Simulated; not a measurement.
# ZrNbO3: one candidate of a structure search

Aim: relax a trial structure of ZrNbO3 and see where it ends.

Computed with an electronic-structure code (DFT PBE, scalar-relativistic, plane waves, PAW, unless a step's input says otherwise).

1 further run of the same task is left out (set aside as unsound or not needed).

**1. The structure to begin with**

Symmetry: Cmmm, No. 65, orthorhombic system. The conventional cell has a = 7.478 Å, b = 7.666 Å, c = 4.643 Å, α = 90.00°, β = 90.00°, γ = 90.00°. Zr (site symmetry mmm) is surrounded by 4 O at 2.68 Å. Nb (site symmetry mmm) is surrounded by 2 O at 2.32 Å. O (site symmetry 2/m) is surrounded by 2 Zr at 2.68 Å and 2 O at 2.68 Å. O (site symmetry mmm) has 2 Nb at 2.32 Å in its first shell of neighbours.

Structure file:

```
Zr Nb O
1.0
     3.73896   -3.83285    0.00000
     3.73896    3.83285    0.00000
     0.00000    0.00000    4.64295
Zr Nb O
1 1 3
Direct
  0.50000 0.50000 0.50000
  0.00000 0.00000 0.00000
  0.00000 0.50000 0.50000
  0.50000 0.00000 0.50000
  0.00000 0.00000 0.50000
```

A structure generator made this guess: random cell by space group and Wyckoff sites (Cmmm, No. 65). Lengths come from tabulated atomic sizes and are only a guess.

**2. A first look at the guess**

The input, input.yaml:

```yaml
crystal:
  lattice:
    - [3.73896016, -3.8328486, 0.0]
    - [3.73896016, 3.8328486, 0.0]
    - [0.0, 0.0, 4.64295242]
  atoms:
    - { symbol: Zr, position: [0.5, 0.5, 0.5] }
    - { symbol: Nb, position: [0.0, 0.0, 0.0] }
    - { symbol: O, position: [0.0, 0.5, 0.5] }
    - { symbol: O, position: [0.5, 0.0, 0.5] }
    - { symbol: O, position: [0.0, 0.0, 0.5] }
basis:
  ecutwfc: 420
kpoints:
  mp_grid: { grid: [4, 4, 4] }
hamiltonian:
  xc: pbe
scf:
  occupations: { method: gaussian, width: 0.1 }
  lower_state_search: "off"
output:
  forces: true
  stress: true
  eigenvalues: true
```

The run is started by

```console
dft run input.yaml --threads 1 --pin off --max-ram 2560MiB --backend cpu --events-out ev --progress --plain --runs-dir out
```

Standard output (excerpt; [...] marks lines left out):

```text
Warning: RAYON_NUM_THREADS=1 ignored (pool sized by the plan → 1); use --threads N
[...]
Pseudopotentials: kind: paw
Pseudopotential: Zr, paw, valence charge 12, recommended cutoff 420 eV (normal), Zr.paw
Pseudopotential: Nb, paw, valence charge 13, recommended cutoff 420 eV (normal), Nb.paw
Pseudopotential: O, paw, valence charge 6, recommended cutoff 420 eV (normal), O.paw
Functional definition: PBE
[...]
Crystal: 5 atoms, lattice volume = 133.075 Å³
Basis set: ecut = 420 eV, 2583 PW (Γ), exchange–correlation on 72×72×64 points (8 copies of the dense FFT grid, shifted against one another)
Bands: 27, of which v1, the nominal top of the filled ones, is band 22 counted from 1 (21 counted from 0)
Symmetry: 8 space group operations
[...]
SCF converged after 9 iterations
Free energy (F): -10428.034116 eV
[...]
E sigma→0 (E₀):  -10428.020625 eV
Entropy (-TS):   -0.026981 eV (-5.396 meV/atom)
Fermi energy:    3.948186 eV
[...]
--- Forces (eV/Å), atoms counted from 1 ---
  atom   1  Zr    -0.00000000     0.00000000     0.00000000
  atom   2  Nb     0.00000000     0.00000000     0.00000000
  atom   3  O      0.00000000     0.00000000     0.00000000
  atom   4  O     -0.00000000    -0.00000000     0.00000000
  atom   5  O      0.00000000     0.00000000     0.00000000
[...]
--- Stress (GPa, compression-positive) ---
      -20.856647       0.000000       0.000000
        0.000000     -21.348592       0.000000
        0.000000       0.000000     -33.877794
  P = ⅓ Tr σ = -25.3610 GPa (-253.610 kbar)
--- Band table (eV; the first three rows and the last of 21) ---
[... band rows left out ...]
[...]
```

Wall time 6.9 s (1 thread of Intel Xeon at 2.50GHz (Skylake/Cascade Lake), shared host); peak memory 0.42 GiB.

From the probe: pressure -25.4 GPa, largest force 0.00 eV/Å, gap on this mesh none (metal). A cheap, loose relaxation comes first.

(Continued in part 2 of 3.)
